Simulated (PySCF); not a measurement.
# C5H11B: a tour of settings

Which settings matter for C5H11B (`C=C(C)B(C)C`), and how do bad ones show?

Programs: PySCF 2.14.0, with density-fitted response routines of our own. Each step states its level of theory. These are calculated values for one molecule in the gas phase, unless marked as measured. Atoms are numbered from 0 throughout.

1 further run of the same task is left out (for a known fault of the program). Runs told in other sessions of the task aren't counted.

## 1. The starting structure

17 atoms, charge 0, multiplicity 1; geometry from: GFN2-xTB.

Bonds of the start (Å): C0–C1 1.34, C1–C2 1.51, C1–B3 1.57, B3–C4 1.58, B3–C5 1.58, C0–H6 1.08, C0–H7 1.08, C2–H8 1.09, C2–H9 1.09, C2–H10 1.09, C4–H11 1.09, C4–H12 1.09, C4–H13 1.09, C5–H14 1.09, C5–H15 1.09, C5–H16 1.09.

## 2. Indirect couplings: X3LYP/pcSseg-1

What the job is given:

```
{"job": {"kind": "j", "xc": "X3LYP", "basis": "pcSseg-1"}, "charge": 0, "multiplicity": 1}
C     -1.586525    -0.653989    -1.097403
C     -0.893051    -0.006030    -0.158229
C     -1.640577     0.860805     0.821075
B      0.666644    -0.119286    -0.043239
C      1.419412     0.675944     1.093691
C      1.476569    -1.022426    -1.055619
H     -2.661645    -0.578303    -1.179665
H     -1.109157    -1.287632    -1.825450
H     -1.465348     0.516954     1.839233
H     -2.711427     0.845472     0.627905
H     -1.290728     1.889926     0.757171
H      1.230599     1.745796     1.010424
H      1.053930     0.388795     2.079199
H      2.497514     0.534679     1.092467
H      2.549578    -1.019749    -0.879301
H      1.141837    -2.057866    -1.008459
H      1.315378    -0.701059    -2.083709
```

Method: X3LYP/pcSseg-1 indirect spin-spin coupling, non-relativistic, gas phase.

Launch:

```sh
> OMP_NUM_THREADS=1 python probes_run.py task.json out
```

One launch serves the whole session: the jobs run in the order shown.

Log:

```text
coarse grid: 13336 points
cycle   1  E = -221.7233984973  dE =  3.653e-01  |g| = 5.717e-01  |ddm| = 3.462e+00
cycle   2  E = -221.6970620603  dE =  2.634e-02  |g| = 6.490e-01  |ddm| = 1.121e+00
cycle   3  E = -221.8106713931  dE = -1.136e-01  |g| = 7.211e-02  |ddm| = 6.674e-01
cycle   4  E = -221.8116350198  dE = -9.636e-04  |g| = 4.055e-02  |ddm| = 8.784e-02
cycle   5  E = -221.8120662249  dE = -4.312e-04  |g| = 2.748e-03  |ddm| = 3.141e-02
cycle   6  E = -221.8120678927  dE = -1.668e-06  |g| = 5.635e-04  |ddm| = 3.199e-03
final grid: 126344 points
cycle   7  E = -221.8574703707  dE = -4.211e-05  |g| = 7.679e-03  |ddm| = 2.766e-02
cycle   8  E = -221.8574663259  dE =  4.045e-06  |g| = 8.629e-03  |ddm| = 1.288e-02
cycle   9  E = -221.8574853140  dE = -1.899e-05  |g| = 3.637e-04  |ddm| = 7.094e-03
cycle  10  E = -221.8574853223  dE = -8.266e-09  |g| = 3.183e-04  |ddm| = 5.386e-04
cycle  11  E = -221.8574853493  dE = -2.700e-08  |g| = 2.847e-05  |ddm| = 2.611e-04
cycle  12  E = -221.8574853495  dE = -1.749e-10  |g| = 1.042e-05  |ddm| = 3.105e-05
converged SCF energy = -221.8574853495

Indirect spin-spin couplings (Hz)
  i      j    bonds     total        FC       PSO       DSO        SD
  0 C    1 C    1     85.210    95.215   -10.175     0.170         -
  0 C    2 C    2     -1.137    -0.739    -0.357    -0.041         -
  0 C    3 B    2      3.764     2.376     0.694    -0.028     0.722
  0 C    4 C    3      2.210     1.992     0.281    -0.063         -
  0 C    5 C    3      1.523     1.544    -0.030     0.010         -
  0 C    6 H    1    160.666   159.788     0.272     0.606         -
  0 C    7 H    1    163.543   162.645     0.272     0.627         -
  0 C    8 H    3      8.126     8.318     0.202    -0.393         -
  0 C    9 H    3      6.511     6.916    -0.449     0.044         -
  0 C   10 H    3      8.135     8.328     0.200    -0.392         -
  0 C   11 H    4      0.764     0.773     0.231    -0.241         -
  0 C   12 H    4      0.760     0.769     0.231    -0.241         -
  0 C   13 H    4      0.510     0.549     0.256    -0.295         -
  0 C   14 H    4      0.592     0.643     0.255    -0.307         -
  0 C   15 H    4      1.447     1.516    -0.170     0.101         -
  0 C   16 H    4      1.433     1.502    -0.171     0.103         -
  1 C    2 C    1     48.676    49.741    -1.266     0.201         -
  1 C    3 B    1     70.629    71.466    -1.465     0.286     0.342
  1 C    4 C    2      4.140     4.159    -0.046     0.028         -
  1 C    5 C    2      4.097     4.220    -0.144     0.021         -
  1 C    6 H    2     -5.127    -3.092    -1.563    -0.472         -
  1 C    7 H    2     -0.619     1.371    -1.555    -0.434         -
  1 C    8 H    2     -6.317    -6.277     0.049    -0.089         -
  1 C    9 H    2     -3.711    -3.319    -0.222    -0.170         -
  1 C   10 H    2     -6.339    -6.301     0.051    -0.090         -
  1 C   11 H    3     -0.196    -0.137    -0.123     0.064         -
  1 C   12 H    3     -0.200    -0.141    -0.122     0.063         -
  1 C   13 H    3      5.526     5.597     0.218    -0.289         -
  1 C   14 H    3      5.327     5.428     0.194    -0.295         -
  1 C   15 H    3     -0.482    -0.359    -0.154     0.031         -
  1 C   16 H    3     -0.459    -0.335    -0.156     0.031         -
  2 C    3 B    2      2.873     2.883     0.013     0.001    -0.023
  2 C    4 C    3      1.385     1.391    -0.026     0.020         -
  2 C    5 C    3      1.729     1.716     0.065    -0.052         -
  2 C    6 H    3      7.640     7.824    -0.175    -0.008         -
  2 C    7 H    3     10.867    11.025     0.346    -0.504         -
  2 C    8 H    1    141.372   139.284     1.417     0.671         -
  2 C    9 H    1    141.351   139.373     1.319     0.659         -
  2 C   10 H    1    141.305   139.216     1.419     0.670         -
  2 C   11 H    4      0.365     0.321    -0.098     0.142         -
  2 C   12 H    4      0.367     0.324    -0.098     0.142         -
  2 C   13 H    4      0.568     0.587     0.266    -0.285         -
  2 C   14 H    4      0.338     0.386     0.208    -0.256         -
  3 B    4 C    1     59.685    61.343    -2.216     0.205     0.353
  3 B    5 C    1     60.876    62.313    -2.021     0.205     0.380
  3 B    6 H    3      7.611     7.638     0.535    -0.550    -0.012
  3 B    7 H    3      4.358     4.445    -0.123     0.059    -0.024
  3 B    8 H    3      0.885     1.038    -0.156     0.028    -0.025
  3 B    9 H    3      5.842     5.885     0.442    -0.492     0.007
  3 B   10 H    3      0.871     1.023    -0.154     0.026    -0.025
  3 B   11 H    2     -2.587    -2.578    -0.028    -0.153     0.172
  3 B   12 H    2     -2.552    -2.541    -0.027    -0.155     0.171
  3 B   13 H    2     -4.058    -3.479    -0.376    -0.243     0.041
  3 B   14 H    2     -3.924    -3.381    -0.350    -0.236     0.043
  3 B   15 H    2     -2.948    -2.926    -0.031    -0.156     0.165
  3 B   16 H    2     -2.954    -2.925    -0.034    -0.159     0.163
  4 C    5 C    2      4.618     4.930    -0.310    -0.003         -
  4 C    6 H    4      1.231     1.251     0.263    -0.282         -
  4 C    7 H    4      0.225     0.243     0.197    -0.215         -
  4 C    8 H    4      0.406     0.371    -0.113     0.148         -
  4 C    9 H    4      0.546     0.570     0.270    -0.294         -
  4 C   10 H    4      0.405     0.370    -0.111     0.146         -
  4 C   11 H    1    128.193   125.562     2.029     0.602         -
  4 C   12 H    1    128.282   125.654     2.027     0.602         -
  4 C   13 H    1    137.050   134.731     1.755     0.563         -
  4 C   14 H    3      3.889     3.986    -0.156     0.059         -
  4 C   15 H    3      1.553     1.665     0.139    -0.251         -
  4 C   16 H    3      1.619     1.732     0.141    -0.253         -
  5 C    7 H    4      0.460     0.359    -0.171     0.272         -
  5 C    9 H    4      0.737     0.785     0.214    -0.262         -
  5 C   11 H    3      1.547     1.656     0.143    -0.252         -
  5 C   12 H    3      1.556     1.664     0.143    -0.252         -
  5 C   13 H    3      3.823     3.909    -0.141     0.055         -
  5 C   14 H    1    137.241   134.881     1.797     0.562         -
  5 C   15 H    1    128.824   126.210     2.024     0.591         -
  5 C   16 H    1    128.922   126.311     2.020     0.590         -
  6 H    7 H    2      0.831     0.960     3.187    -3.316         -
  6 H    8 H    4     -2.684    -2.426     0.937    -1.195         -
  6 H   10 H    4     -2.698    -2.441     0.931    -1.189         -
  6 H   11 H    5     -0.613    -0.439     0.776    -0.951         -
  6 H   12 H    5     -0.612    -0.438     0.776    -0.951         -
  6 H   13 H    5      0.375     0.588     0.996    -1.210         -
  6 H   14 H    5     -0.231     0.002     1.177    -1.410         -
  6 H   15 H    5     -0.690    -0.525     0.751    -0.916         -
  6 H   16 H    5     -0.683    -0.518     0.750    -0.915         -
  7 H    8 H    4     -2.537    -2.216     1.405    -1.726         -
  7 H    9 H    4     -0.287     0.089     1.312    -1.688         -
  7 H   10 H    4     -2.555    -2.234     1.403    -1.725         -
  7 H   11 H    5     -0.591    -0.409     0.761    -0.943         -
  7 H   12 H    5     -0.589    -0.407     0.762    -0.944         -
  7 H   15 H    5     -0.366    -0.642    -1.445     1.721         -
  7 H   16 H    5     -0.360    -0.640    -1.464     1.744         -
  8 H    9 H    2    -11.596   -11.470     2.478    -2.604         -
  8 H   10 H    2    -16.167   -16.117     2.415    -2.464         -
  8 H   11 H    5     -0.165    -0.198    -0.226     0.259         -
  8 H   15 H    5     -0.357    -0.245     0.413    -0.525         -
  8 H   16 H    5     -0.472    -0.295     0.846    -1.023         -
  9 H   10 H    2    -11.647   -11.522     2.475    -2.600         -
  9 H   14 H    5      0.233     0.426     0.963    -1.155         -
  9 H   15 H    5     -0.170    -0.020     0.727    -0.876         -
  9 H   16 H    5     -0.167    -0.018     0.728    -0.878         -
 10 H   12 H    5     -0.168    -0.199    -0.219     0.250         -
 10 H   15 H    5     -0.476    -0.299     0.847    -1.024         -
 10 H   16 H    5     -0.356    -0.243     0.416    -0.529         -
 11 H   12 H    2    -17.239   -17.265     2.400    -2.374         -
 11 H   13 H    2    -11.938   -11.881     2.559    -2.617         -
 11 H   15 H    4     -1.017    -0.734     1.277    -1.560         -
 11 H   16 H    4      3.664     3.844     0.627    -0.808         -
 12 H   13 H    2    -11.933   -11.875     2.560    -2.617         -
 12 H   15 H    4      3.663     3.843     0.621    -0.801         -
 12 H   16 H    4     -1.047    -0.764     1.277    -1.560         -
 14 H   15 H    2    -12.127   -12.068     2.575    -2.634         -
 14 H   16 H    2    -12.079   -12.020     2.574    -2.633         -
 15 H   16 H    2    -17.138   -17.141     2.452    -2.449         -
```

Run time: 22 s. Hardware: 1 thread of Arm Neoverse V2, shared host; peak memory 0.78 GiB.

The basis is not made for couplings: without tight functions at the nuclei these values are rough.

A choice of the couplings up to four bonds, sorted by the number of bonds, with means over like pairs; isotopes 11B, 13C, 1H:

```tsv
pair	bonds	J (Hz)	Fermi contact (Hz)	dihedral (°)
C0–H7	1	163.5	162.6	–
C0–H6	1	160.7	159.8	–
C2–H8	1	141.3	139.3	–
C4–H11	1	131.4	128.9	–
C0–C1	1	85.2	95.2	–
C1–B3	1	70.6	71.5	–
B3–C4	1	60.3	61.8	–
C1–C2	1	48.7	49.7	–
H11–H12	2	-13.7	-13.7	–
H8–H9	2	-13.1	-13.0	–
C1–H8	2	-5.5	-5.3	–
C1–H6	2	-5.1	-3.1	–
C4–C5	2	4.6	4.9	–
C1–C4	2	4.1	4.2	–
C0–B3	2	3.8	2.4	–
B3–H11	2	-3.2	-3.0	–
C2–B3	2	2.9	2.9	–
C2–H7	3	10.9	11.0	180
C2–H6	3	7.6	7.8	0
B3–H6	3	7.6	7.6	180
C0–H8	3	7.6	7.9	–
B3–H7	3	4.4	4.4	0
B3–H8	3	2.5	2.6	–
C4–H14	3	2.3	2.4	–
C0–C4	3	1.9	1.8	–
C1–H11	3	1.6	1.7	–
H6–H8	4	-1.8	-1.6	–
H7–H8	4	-1.8	-1.5	–
```

Means hide unlike values in this fixed geometry: B3–H8 from 0.9 to 5.8 Hz; C1–H11 from -0.5 to 5.5 Hz. They hold only if the pairs exchange fast.

The spin-dipole term was solved for some atoms only; pairs without it lack that part.

Quadrupole couplings from the field gradients of the same density:

```tsv
atom	isotope	eQq/h (MHz)	η
B3	11B	5.599	0.02
```

(Part 1 of 2 ends here.)
